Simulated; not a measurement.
**B5Br3: one candidate of a structure search**

Where does this trial cell of B5Br3 go when cell and atoms are let free?

Method: DFT PBE, scalar-relativistic, plane waves, PAW.

1 further run of the same task is left out (it didn't finish).

**1. Starting point**

Symmetry: Pm-3m, No. 221, cubic system. The conventional cell has a = 5.283 Å, b = 5.283 Å, c = 5.283 Å, α = 90.00°, β = 90.00°, γ = 90.00°. B (site symmetry 4/mmm) is surrounded by 2 B at 2.64 Å and 4 Br at 2.64 Å. B (site symmetry m-3m) has 6 Br at 2.64 Å as nearest neighbours. B (site symmetry m-3m) is surrounded by 6 B at 2.64 Å. Br (site symmetry 4/mmm) is surrounded by 6 B at 2.64 Å.

As a file:

```cif
data_structure
_symmetry_space_group_name_H-M 'P 1'
_symmetry_Int_Tables_number 1
_cell_length_a 5.2831
_cell_length_b 5.2831
_cell_length_c 5.2831
_cell_angle_alpha 90.000
_cell_angle_beta 90.000
_cell_angle_gamma 90.000
_cell_volume 147.45
loop_
_atom_site_label
_atom_site_type_symbol
_atom_site_fract_x
_atom_site_fract_y
_atom_site_fract_z
_atom_site_occupancy
B1 B 0.00000 0.50000 0.50000 1
B2 B 0.50000 0.00000 0.50000 1
B3 B 0.50000 0.50000 0.00000 1
B4 B 0.00000 0.00000 0.00000 1
B5 B 0.50000 0.50000 0.50000 1
Br1 Br 0.50000 0.00000 0.00000 1
Br2 Br 0.00000 0.50000 0.00000 1
Br3 Br 0.00000 0.00000 0.50000 1
```

A structure generator made this guess: random cell by space group and Wyckoff sites (Pm-3m, No. 221). Its size is a rough estimate.

**2. Probe: one point on a coarse mesh**

Input file input.yaml:

```yaml
crystal:
  lattice:
    - [5.28306421, 0.0, 0.0]
    - [0.0, 5.28306421, 0.0]
    - [0.0, 0.0, 5.28306421]
  atoms:
    - { symbol: B, position: [0.0, 0.5, 0.5] }
    - { symbol: B, position: [0.5, 0.0, 0.5] }
    - { symbol: B, position: [0.5, 0.5, 0.0] }
    - { symbol: B, position: [0.0, 0.0, 0.0] }
    - { symbol: B, position: [0.5, 0.5, 0.5] }
    - { symbol: Br, position: [0.5, 0.0, 0.0] }
    - { symbol: Br, position: [0.0, 0.5, 0.0] }
    - { symbol: Br, position: [0.0, 0.0, 0.5] }
basis:
  ecutwfc: 420
kpoints:
  mp_grid: { grid: [4, 4, 4] }
hamiltonian:
  xc: pbe
scf:
  occupations: { method: gaussian, width: 0.1 }
  lower_state_search: "off"
output:
  forces: true
  stress: true
  eigenvalues: true
```

Launch:

```
dft run input.yaml --threads 1 --pin off --max-ram 2048MiB --backend cpu --events-out ev --progress --plain --runs-dir out
```

The program printed, shortened:

```text
Warning: RAYON_NUM_THREADS=1 ignored (pool sized by the plan → 1); use --threads N
[...]
Pseudopotentials: kind: paw
Pseudopotential: B, paw, valence charge 3, recommended cutoff 420 eV (normal), B.paw
Pseudopotential: Br, paw, valence charge 7, recommended cutoff 420 eV (normal), Br.paw
Functional definition: PBE
[...]
Crystal: 8 atoms, lattice volume = 147.454 Å³
Basis set: ecut = 420 eV, 2897 PW (Γ), exchange–correlation on 72×72×72 points (8 copies of the dense FFT grid, shifted against one another)
Bands: 26, of which v1, the nominal top of the filled ones, is band 18 counted from 1 (17 counted from 0)
Symmetry: 48 space group operations
Space group: Pm-3m (ITA 221), of the structure as read, at distance tolerance 5.3e-5 Å
k-points: 10 of 64
[...]
SCF iter   1: F=—  HF=-9112.523241 eV  |F-HF|=—  |Δ(HF+E_count)|=         —  Δρ=2.81e-3  dr2=2.38e-2  ethr=1.77e-3  ⟨swp⟩=6.8  Hψ=1226  notcnv=0  defer=2
[...]
SCF iter   7: F=-9112.519075 eV  HF=-9112.519075 eV  |F-HF|=1.82e-9  |Δ(HF+E_count)|=   1.33e-7  Δρ=1.85e-6  dr2=6.25e-9  ethr=2.78e-10  ⟨swp⟩=8.5  Hψ=1227  notcnv=0
[...]
SCF converged after 7 iterations
Free energy (F): -9112.519075 eV
[...]
E sigma→0 (E₀):  -9112.510297 eV
Entropy (-TS):   -0.017554 eV (-2.194 meV/atom)
Fermi energy:    4.986559 eV
[...]
--- Forces (eV/Å), atoms counted from 1 ---
  atom   1  B      0.00000000    -0.00000000     0.00000000
  atom   2  B      0.00000000    -0.00000000     0.00000000
  atom   3  B      0.00000000    -0.00000000     0.00000000
  atom   4  B     -0.00000000     0.00000000    -0.00000000
  atom   5  B      0.00000000    -0.00000000    -0.00000000
  atom   6  Br     0.00000000    -0.00000000    -0.00000000
  atom   7  Br     0.00000000     0.00000000     0.00000000
  atom   8  Br     0.00000000     0.00000000     0.00000000
[...]
--- Stress (GPa, compression-positive) ---
       -7.951196      -0.000000       0.000000
        0.000000      -7.951196       0.000000
        0.000000       0.000000      -7.951196
  P = ⅓ Tr σ = -7.9512 GPa (-79.512 kbar)
--- Band table (eV; the first three rows and the last of 10) ---
  k-point 0: bands = ["-11.7000", "-10.7779", "-10.7779", "-1.8773", "-1.3562", "-1.3562", "-1.3562", "0.2280", "0.3896", "0.3896", "0.3896", "0.3940", "0.3940", "1.2037", "1.2037", "1.2037", "3.7903", "4.4702", "4.4702", "4.4702", "8.5957", "8.5957", "8.5957", "9.6092", "9.6092"]
[...]
```

It took 3 s on 1 thread of Intel Xeon Platinum 8488C (Sapphire Rapids), shared host; peak memory 0.41 GiB.

From the probe: pressure -8.0 GPa, largest force 0.00 eV/Å, gap on this mesh none (metal). A cheap, loose relaxation comes first.

**3. A loose first relaxation**

Edit input.yaml of step 2 so:

```diff
@@ -27 +27,6 @@
   eigenvalues: true
+relax:
+  adjacent_minimum: "off"
+  f_tol: 0.04
+  max_steps: 70
+  cell: { stress_tol: 0.4 }
```

Launch:

```
dft run input.yaml --threads 1 --pin off --max-ram 2048MiB --backend cpu --events-out ev --progress --plain --runs-dir out
```

The program printed:

```text
Warning: RAYON_NUM_THREADS=1 ignored (pool sized by the plan → 1); use --threads N
Engine: dft, x86_64-unknown-linux-gnu
[... 4 set-up lines as earlier in the session ...]
  parameter kappa = 0.804
  parameter beta = 0.06672455060314922
  exchange = pbe_x(kappa = kappa, mu = beta*pi^2/3)
  correlation = pbe_c(beta = beta)
Crystal: 8 atoms, lattice volume = 147.454 Å³
Basis set: ecut = 420 eV, 2897 PW (Γ), exchange–correlation on 72×72×72 points (8 copies of the dense FFT grid, shifted against one another)
Bands: 26, of which v1, the nominal top of the filled ones, is band 18 counted from 1 (17 counted from 0)
[... 2 set-up lines as earlier in the session ...]
k-points: 10 of 64
Non-local potential: B, projectors of the file, l = 0: 2, l = 1: 2, l = 2: 1
Non-local potential: Br, projectors of the file, l = 0: 2, l = 1: 2, l = 2: 2
PAW form: soft (Blöchl's): semilocal exchange-correlation on the pseudo side does not see the compensation charge
PAW one-centre angular grid: B, 110 points (default); XC on 64 Gauss nodes
PAW one-centre angular grid: Br, 110 points (default); XC on 64 Gauss nodes
Initial density: superposition of atomic densities (neutral atoms: chi_scale 0, normalization atom), corrected by the library's trained network
Initial wavefunctions: pseudopotential atomic-orbital guess
Functional: x = pbe(κ = 0.804, μ = 0.2195149727645171), c = pbe(β = 0.06672455060314922)
SCF iter   1: F=—  HF=-9112.523237 eV  |F-HF|=—  |Δ(HF+E_count)|=         —  Δρ=2.81e-3  dr2=2.38e-2  ethr=1.77e-3  ⟨swp⟩=6.8  Hψ=1226  notcnv=0  defer=2
preconditioner: auto → Resta (q_TF=auto, 2.157 Å⁻¹)  ε∞=6.0  [insulator: Δε(μ)=0.120 eV  Ē_g=8.209 eV  σ=0.100 eV  W_gap=0.54  n_scr=26 (ndim 8)  ℏωp=18.3 eV  f_vac=0.000  D(μ)=3.60/eV (n_scr^D=26)  ε∞_Penn≈6.0]
SCF iter   2: F=—  HF=-9112.519450 eV  |F-HF|=—  |Δ(HF+E_count)|=   3.79e-3  Δρ=1.46e-3  dr2=5.03e-3  ethr=6.61e-5  ⟨swp⟩=2.1  Hψ=424  notcnv=0  defer=2
SCF iter   3: F=—  HF=-9112.519073 eV  |F-HF|=—  |Δ(HF+E_count)|=   3.78e-4  Δρ=3.90e-4  dr2=3.74e-4  ethr=1.40e-5  ⟨swp⟩=2.5  Hψ=373  notcnv=0  defer=2
SCF iter   4: F=—  HF=-9112.519066 eV  |F-HF|=—  |Δ(HF+E_count)|=   6.75e-6  Δρ=1.14e-4  dr2=2.92e-5  ethr=1.04e-6  ⟨swp⟩=2.4  Hψ=368  notcnv=0  defer=2
SCF iter   5: F=—  HF=-9112.519072 eV  |F-HF|=—  |Δ(HF+E_count)|=   6.33e-6  Δρ=3.78e-5  dr2=1.94e-6  ethr=8.10e-8  ⟨swp⟩=2.1  Hψ=381  notcnv=0  defer=2
SCF iter   6: F=—  HF=-9112.519075 eV  |F-HF|=—  |Δ(HF+E_count)|=   2.38e-6  Δρ=8.83e-6  dr2=1.29e-7  ethr=5.38e-9  ⟨swp⟩=2.0  Hψ=393  notcnv=0  defer=2
SCF iter   7: F=-9112.519075 eV  HF=-9112.519075 eV  |F-HF|=1.94e-9  |Δ(HF+E_count)|=   1.37e-7  Δρ=1.87e-6  dr2=6.31e-9  ethr=2.78e-10  ⟨swp⟩=10.5  Hψ=1283  notcnv=0
SCF 1 converged in 7 iterations: F = -9112.519075 eV  dr2 = 6.31e-9
relax step   1: F+E_penalty+E_count = -9112.51907467 eV  Δ(F+E_penalty+E_count) = +0.000e0 eV  max|allowed force component| = 1.652e-29 eV/Å  Δτ_max = 0.0000 Å  P = -7.951 GPa  Ω = 147.454 Å³  (7 SCF iters, dr2 threshold 1.00e-7 eV, accepted)
Crystal: 8 atoms, lattice volume = 126.923 Å³
Basis set: ecut = 420 eV, 2517 PW (Γ), exchange–correlation on 72×72×72 points (8 copies of the dense FFT grid, shifted against one another)
Initial density: handed on by an earlier stage of this run
Initial wavefunctions: those handed on with the density
SCF iter   1: F=—  HF=-9113.730557 eV  |F-HF|=—  |Δ(HF+E_count)|=         —  Δρ=1.61e-2  dr2=1.13e0  ethr=3.10e-3  ⟨swp⟩=7.3  Hψ=1318  notcnv=0  defer=1
preconditioner: auto → Kerker (q_TF=auto, 2.211 Å⁻¹)  [metal: Δε(μ)=0.091 eV  Ē_g=8.793 eV  σ=0.100 eV  W_gap=0.42  n_scr=26 (ndim 8)  ℏωp=19.8 eV  f_vac=0.000  D(μ)=2.66/eV (n_scr^D=18)]
SCF iter   2: F=—  HF=-9113.511036 eV  |F-HF|=—  |Δ(HF+E_count)|=   2.20e-1  Δρ=6.81e-3  dr2=2.15e-1  ethr=3.10e-3  ⟨swp⟩=1.1  Hψ=341  notcnv=0  defer=5
SCF iter   3: F=—  HF=-9113.466586 eV  |F-HF|=—  |Δ(HF+E_count)|=   4.44e-2  Δρ=2.64e-3  dr2=9.93e-3  ethr=5.98e-4  ⟨swp⟩=2.2  Hψ=398  notcnv=0  defer=20
SCF iter   4: F=—  HF=-9113.466597 eV  |F-HF|=—  |Δ(HF+E_count)|=   1.05e-5  Δρ=1.10e-3  dr2=6.02e-3  ethr=2.76e-5  ⟨swp⟩=2.5  Hψ=485  notcnv=0  defer=20
SCF iter   5: F=—  HF=-9113.465911 eV  |F-HF|=—  |Δ(HF+E_count)|=   6.86e-4  Δρ=3.33e-4  dr2=4.59e-4  ethr=1.67e-5  ⟨swp⟩=1.0  Hψ=240  notcnv=0  defer=20
SCF iter   6: F=—  HF=-9113.465851 eV  |F-HF|=—  |Δ(HF+E_count)|=   6.06e-5  Δρ=7.45e-5  dr2=6.75e-6  ethr=1.27e-6  ⟨swp⟩=2.6  Hψ=401  notcnv=0  defer=20
SCF iter   7: F=—  HF=-9113.465855 eV  |F-HF|=—  |Δ(HF+E_count)|=   4.72e-6  Δρ=2.85e-5  dr2=2.48e-6  ethr=2.22e-9  ⟨swp⟩=10.7  Hψ=1511  notcnv=0
SCF iter   8: F=-9113.465855 eV  HF=-9113.465855 eV  |F-HF|=3.25e-9  |Δ(HF+E_count)|=   1.80e-7  Δρ=4.07e-6  dr2=2.35e-8  ethr=2.22e-9  ⟨swp⟩=3.9  Hψ=999  notcnv=0
SCF 2 converged in 8 iterations: F = -9113.465855 eV  dr2 = 2.35e-8
relax step   2: F+E_penalty+E_count = -9113.46585512 eV  Δ(F+E_penalty+E_count) = -9.468e-1 eV  max|allowed force component| = 1.323e-30 eV/Å  Δτ_max = 0.0000 Å  P = -6.227 GPa  Ω = 126.923 Å³  energy of the carried Pulay correction = +6.107e-3 eV  (8 SCF iters, dr2 threshold 8.00e-7 eV, accepted)
Crystal: 8 atoms, lattice volume = 108.393 Å³
Basis set: ecut = 420 eV, 2103 PW (Γ), exchange–correlation on 72×72×72 points (8 copies of the dense FFT grid, shifted against one another)
SCF iter   1: F=—  HF=-9114.246166 eV  |F-HF|=—  |Δ(HF+E_count)|=         —  Δρ=2.01e-2  dr2=1.32e0  ethr=3.10e-3  ⟨swp⟩=7.8  Hψ=1354  notcnv=0  defer=1
preconditioner: auto → Kerker (q_TF=auto, 2.270 Å⁻¹)  [metal: Δε(μ)=0.072 eV  Ē_g=9.728 eV  σ=0.100 eV  W_gap=0.35  n_scr=18 (ndim 8)  ℏωp=21.4 eV  f_vac=0.000  D(μ)=5.06/eV (n_scr^D=32)]
SCF iter   2: F=—  HF=-9113.993952 eV  |F-HF|=—  |Δ(HF+E_count)|=   2.52e-1  Δρ=7.81e-3  dr2=1.65e-1  ethr=3.10e-3  ⟨swp⟩=1.8  Hψ=366  notcnv=0  defer=8
SCF iter   3: F=—  HF=-9113.954372 eV  |F-HF|=—  |Δ(HF+E_count)|=   3.96e-2  Δρ=2.72e-3  dr2=1.45e-2  ethr=4.58e-4  ⟨swp⟩=2.1  Hψ=416  notcnv=0  defer=19
SCF iter   4: F=—  HF=-9113.952190 eV  |F-HF|=—  |Δ(HF+E_count)|=   2.18e-3  Δρ=9.31e-4  dr2=1.15e-3  ethr=4.03e-5  ⟨swp⟩=2.4  Hψ=370  notcnv=0  defer=19
SCF iter   5: F=—  HF=-9113.952324 eV  |F-HF|=—  |Δ(HF+E_count)|=   1.34e-4  Δρ=1.86e-4  dr2=4.42e-5  ethr=3.19e-6  ⟨swp⟩=2.3  Hψ=408  notcnv=0  defer=19
SCF iter   6: F=—  HF=-9113.952366 eV  |F-HF|=—  |Δ(HF+E_count)|=   4.15e-5  Δρ=9.85e-5  dr2=2.24e-5  ethr=1.23e-7  ⟨swp⟩=2.1  Hψ=407  notcnv=0  defer=19
SCF iter   7: F=-9113.952364 eV  HF=-9113.952364 eV  |F-HF|=2.26e-7  |Δ(HF+E_count)|=   2.28e-6  Δρ=1.95e-5  dr2=3.09e-7  ethr=2.22e-9  ⟨swp⟩=9.5  Hψ=1450  notcnv=0
SCF 3 converged in 7 iterations: F = -9113.952364 eV  dr2 = 3.09e-7
relax step   3: F+E_penalty+E_count = -9113.95236377 eV  Δ(F+E_penalty+E_count) = -4.865e-1 eV  max|allowed force component| = 8.628e-31 eV/Å  Δτ_max = 0.0000 Å  P = -0.779 GPa  Ω = 108.393 Å³  energy of the carried Pulay correction = +1.246e-2 eV  (7 SCF iters, dr2 threshold 8.00e-7 eV, accepted)
Crystal: 8 atoms, lattice volume = 106.179 Å³
iter 1 solved again at ethr=5.43e-5 eV; its pass at ethr=3.10e-3 eV (dr2=1.96e-2 eV) is discarded
SCF iter   1: F=—  HF=-9113.961461 eV  |F-HF|=—  |Δ(HF+E_count)|=         —  Δρ=2.82e-3  dr2=1.93e-2  ethr=5.43e-5  ⟨swp⟩=1.8  Hψ=1302  notcnv=0
preconditioner: auto → Kerker (q_TF=auto, 2.278 Å⁻¹)  [metal: Δε(μ)=0.079 eV  Ē_g=10.010 eV  σ=0.100 eV  W_gap=0.37  n_scr=18 (ndim 8)  ℏωp=21.6 eV  f_vac=0.000  D(μ)=5.21/eV (n_scr^D=56)]
SCF iter   2: F=—  HF=-9113.958270 eV  |F-HF|=—  |Δ(HF+E_count)|=   3.19e-3  Δρ=1.74e-3  dr2=7.21e-3  ethr=5.36e-5  ⟨swp⟩=1.2  Hψ=262  notcnv=0
SCF iter   3: F=—  HF=-9113.956191 eV  |F-HF|=—  |Δ(HF+E_count)|=   2.08e-3  Δρ=3.19e-4  dr2=1.61e-4  ethr=2.00e-5  ⟨swp⟩=2.2  Hψ=392  notcnv=0
SCF iter   4: F=—  HF=-9113.956183 eV  |F-HF|=—  |Δ(HF+E_count)|=   8.56e-6  Δρ=6.43e-5  dr2=4.24e-6  ethr=4.48e-7  ⟨swp⟩=2.0  Hψ=399  notcnv=0
iter 5 did not close the SCF: its close was put off for the readings that it lacked (scf_convergence_deferred on its scf_iter line)
SCF iter   5: F=-9113.956183 eV  HF=-9113.956183 eV  |F-HF|=7.16e-8  |Δ(HF+E_count)|=   2.76e-7  Δρ=1.23e-5  dr2=1.19e-7  ethr=1.18e-8  ⟨swp⟩=2.0  Hψ=403  notcnv=0
SCF iter   6: F=-9113.956183 eV  HF=-9113.956183 eV  |F-HF|=4.24e-10  |Δ(HF+E_count)|=   9.67e-8  Δρ=2.02e-6  dr2=6.18e-9  ethr=3.30e-10  ⟨swp⟩=4.0  Hψ=1153  notcnv=0
SCF 4 converged in 6 iterations: F = -9113.956183 eV  dr2 = 6.18e-9
relax step   4: F+E_penalty+E_count = -9113.95618299 eV  Δ(F+E_penalty+E_count) = -3.819e-3 eV  max|allowed force component| = 3.353e-30 eV/Å  Δτ_max = 0.0000 Å  P = +0.355 GPa  Ω = 106.179 Å³  energy of the carried Pulay correction = +1.329e-2 eV  (6 SCF iters, dr2 threshold 8.00e-7 eV, accepted)
Basis set: ecut = 420 eV, 2103 PW (Γ), exchange–correlation on 64×64×64 points (8 copies of the dense FFT grid, shifted against one another)
Initial wavefunctions: pseudopotential atomic-orbital guess (no wavefunctions were taken with the density)
iter 1 solved again at ethr=1.71e-6 eV; its pass at ethr=3.10e-3 eV (dr2=6.15e-4 eV) is discarded
SCF iter   1: F=—  HF=-9113.949084 eV  |F-HF|=—  |Δ(HF+E_count)|=         —  Δρ=2.06e-4  dr2=5.13e-6  ethr=1.71e-6  ⟨swp⟩=3.4  Hψ=2171  notcnv=0
preconditioner: auto → Kerker (q_TF=auto, 2.278 Å⁻¹)  [metal: Δε(μ)=0.035 eV  Ē_g=10.038 eV  σ=0.100 eV  W_gap=0.19  n_scr=18 (ndim 8)  ℏωp=21.6 eV  f_vac=0.000  D(μ)=4.51/eV (n_scr^D=32)]
SCF iter   2: F=—  HF=-9113.949158 eV  |F-HF|=—  |Δ(HF+E_count)|=   7.46e-5  Δρ=1.11e-4  dr2=1.39e-6  ethr=1.42e-8  ⟨swp⟩=2.5  Hψ=441  notcnv=0
SCF iter   3: F=—  HF=-9113.949171 eV  |F-HF|=—  |Δ(HF+E_count)|=   1.31e-5  Δρ=6.47e-6  dr2=3.30e-8  ethr=3.85e-9  ⟨swp⟩=2.0  Hψ=434  notcnv=0
iter 4 did not close the SCF: its close was put off for the readings that it lacked (scf_convergence_deferred on its scf_iter line)
SCF iter   4: F=-9113.949171 eV  HF=-9113.949171 eV  |F-HF|=1.11e-9  |Δ(HF+E_count)|=   3.91e-9  Δρ=1.09e-6  dr2=1.73e-9  ethr=9.18e-11  ⟨swp⟩=2.1  Hψ=403  notcnv=0
iter 5 did not close the SCF: its close was put off for the readings that it lacked (scf_convergence_deferred on its scf_iter line)
SCF iter   5: F=-9113.949171 eV  HF=-9113.949171 eV  |F-HF|=1.09e-11  |Δ(HF+E_count)|=  4.06e-10  Δρ=2.50e-7  dr2=6.18e-11  ethr=4.80e-12  ⟨swp⟩=2.2  Hψ=432  notcnv=0
SCF iter   6: F=-9113.949171 eV  HF=-9113.949171 eV  |F-HF|=5.46e-12  |Δ(HF+E_count)|=  1.82e-12  Δρ=4.61e-8  dr2=2.66e-12  ethr=1.00e-12  ⟨swp⟩=2.8  Hψ=761  notcnv=0
SCF 5 converged in 6 iterations: F = -9113.949171 eV  dr2 = 2.66e-12
relax step   5: F+E_penalty+E_count = -9113.94917133 eV  Δ(F+E_penalty+E_count) = +7.012e-3 eV  max|allowed force component| = 1.311e-30 eV/Å  Δτ_max = 0.0000 Å  P = +0.309 GPa  Ω = 106.179 Å³  stress off target by 3.09e-1 GPa  SCF on the basis re-selected at this cell (its energy is not comparable with the rows above)  (6 SCF iters)
basis re-selected at this cell: Δ(F+E_penalty+E_count) = +7.012e-3 eV, ΔP = -0.047 GPa vs the last step (what re-selecting the basis moved, of the pressure what is left beyond the Pulay correction that the steps carried, after the strain that the cell walked since its last selection, with what the two solves' SCF thresholds leave and, on support functions, any second-order correction that the steps lacked; it is no measure of the basis error at this ecutwfc). The dense FFT grid was sized anew with the basis: this SCF ran on 32×32×32 points, the steps before it on 36×36×36, so part of this shift can come from that change (see relax.cell in the input reference). This SCF's stress stands 3.09e-1 GPa from its target on what of the cell is left free (relax.cell.stress_tol is 4.00e-1 GPa) and its largest allowed force component is 1.31e-30 eV/Å (relax.f_tol is 4.00e-2 eV/Å): within both
SCF converged after 6 iterations
Free energy (F): -9113.949171 eV
Harris-Foulkes:  -9113.949171 eV  (|F-HF|=5.46e-12)
Internal energy: -9113.926635 eV  (E = F + TS)
E sigma→0 (E₀):  -9113.937903 eV
Entropy (-TS):   -0.022536 eV (-2.817 meV/atom)
Fermi energy:    9.156772 eV
--- Per-component energies (eV) ---
  E_band       = 61.158850
  E_kinetic    = 597.022442
  E_local      = -485.279816  (includes V_loc(G=0)·N_el)
  E_nonlocal   = 281.906191
  E_hartree    = 99.980382
  E_xc         = -940.030925
  E_vxc        = -484.349572  (∫ρ·V_xc dr)
  E_paw        = -7132.990369  (= ΣΔE_a)
  E_vpaw       = -48.101146  (= ΣTr[D̂ρ^β])
  E_aug_tail   = -0.000008  (compensation charges beyond the density's cutoff)
  E_ewald      = -1534.534532
  E_smearing   = -0.022536  (= −TS)
  E_closure    = 0.000000  (closes the sum)
  Σ components = -9113.949171   (vs F -9113.949171, Δ=0.00e0)
--- Forces (eV/Å), atoms counted from 1 ---
  atom   1  B     -0.00000000    -0.00000000     0.00000000
  atom   2  B      0.00000000     0.00000000     0.00000000
  atom   3  B     -0.00000000     0.00000000    -0.00000000
  atom   4  B     -0.00000000     0.00000000    -0.00000000
  atom   5  B     -0.00000000    -0.00000000    -0.00000000
  atom   6  Br    -0.00000000     0.00000000     0.00000000
  atom   7  Br     0.00000000     0.00000000     0.00000000
  atom   8  Br    -0.00000000    -0.00000000    -0.00000000
  max |Σ_I F_I| component: 1.08e-30 eV/Å
--- Stress (GPa, compression-positive) ---
        0.308560      -0.000000      -0.000000
       -0.000000       0.308560      -0.000000
       -0.000000      -0.000000       0.308560
  P = ⅓ Tr σ = 0.3086 GPa (3.086 kbar)
--- Band table (eV; the first three rows and the last of 10) ---
  k-point 0: bands = ["-10.0879", "-8.0283", "-8.0283", "0.0871", "0.0871", "0.0871", "1.2711", "2.8061", "2.8061", "2.8061", "4.0024", "4.0024", "4.0024", "4.4452", "4.4452", "4.5455", "8.2834", "8.2834", "8.2834", "10.1509", "12.6667", "12.6667", "12.6667", "13.8184", "13.8184", "13.8184"]
  k-point 1: bands = ["-9.8740", "-8.3619", "-8.0057", "-0.2252", "0.3596", "0.3596", "1.7383", "1.9238", "2.5096", "2.5096", "2.7907", "3.8134", "3.8134", "4.8237", "6.4262", "6.6424", "7.7162", "7.8419", "7.8419", "11.2775", "11.8624", "12.9953", "13.5590", "13.7866", "13.7866", "14.3237"]
  k-point 2: bands = ["-9.4971", "-8.8548", "-7.9826", "-0.1062", "0.8135", "0.8135", "0.9915", "1.1775", "1.9173", "1.9173", "3.7968", "3.7968", "3.8961", "5.2602", "7.3529", "7.4363", "7.4363", "7.9969", "9.1244", "10.5309", "10.7196", "11.0209", "13.5599", "14.2517", "14.2517", "14.5644"]
  k-point 9: bands = ["-8.6873", "-8.6873", "-8.6873", "-2.0441", "-0.9061", "-0.9061", "-0.9061", "2.0142", "5.2690", "5.2690", "5.4432", "5.4432", "5.4432", "9.1586", "9.1586", "9.1586", "9.3654", "9.3654", "9.3654", "9.4906", "9.4906", "9.4906", "10.0794", "10.0794", "10.0794", "11.0772"]
--- Relaxed structure (4 steps of the walk, 4 accepted, 1 SCFs on fresh bases) ---
  F+E_penalty+E_count = -9113.94917133 eV   max|allowed force component| = 1.311e-30 eV/Å   (the final SCF, on the basis selected at the relaxed cell)
  cell:  # Å, volume = 106.1786 Å³
    - [4.735279585310567, 1.861732279574328e-33, -2.3111159332646823e-33]
    - [-1.925929944387236e-34, 4.735279585310567, 5.1358131850326295e-34]
    - [-1.2839532962581571e-33, 0.0, 4.735279585310567]
  atoms:
    - { symbol: B, position: [1.6890719200618214e-33, 0.5, 0.5] }
    - { symbol: B, position: [0.5, -1.5979349459576997e-33, 0.5] }
    - { symbol: B, position: [0.5, 0.5, -1.3366756201925696e-34] }
    - { symbol: B, position: [-3.609024174520413e-33, 1.2212354529942908e-33, 1.0936436892486798e-34] }
    - { symbol: B, position: [0.5, 0.5, 0.5] }
    - { symbol: Br, position: [0.5, -8.20232766936452e-34, 3.03789913680166e-34] }
    - { symbol: Br, position: [-1.8591942717226157e-33, 0.5, -2.7948672058575504e-34] }
    - { symbol: Br, position: [8.506117583043609e-35, 2.0961504043931757e-33, 0.5] }
```

Wall time 14 s (1 thread of Intel Xeon Platinum 8488C (Sapphire Rapids), shared host); peak memory 0.42 GiB.

The steps of the relaxation:

| step | E - E(step 1) (eV/cell) | largest force component (eV/Å) | pressure (GPa) | volume (Å³) |
| --- | --- | --- | --- | --- |
| 1 | 0.0000 | 0.0000 | -7.95 | 147.45 |
| 2 | -0.9468 | 0.0000 | -6.23 | 126.92 |
| 3 | -1.4333 | 0.0000 | -0.78 | 108.39 |
| 4 | -1.4371 | 0.0000 | 0.36 | 106.18 |
| 5 | -1.4301 | 0.0000 | 0.31 | 106.18 |

Step 1 is the start. Step 5 repeats the geometry before it on a plane-wave basis chosen anew for that cell, so its energy need not be comparable with the rows above.

|  | before | after | change |
| --- | --- | --- | --- |
| a (Å) | 5.283 | 4.735 | -10.4 % |
| b (Å) | 5.283 | 4.735 | -10.4 % |
| c (Å) | 5.283 | 4.735 | -10.4 % |
| volume (Å³/atom) | 18.43 | 13.27 | -28.0 % |
| shortest distance (Å) | 2.642 | 2.368 | -10.4 % |
| space group (0.01 Å) | Pm-3m | Pm-3m | same |

The run keeps the 48 symmetry operations of the start, so it could not have lowered the symmetry.

[end of part 1 of 2]
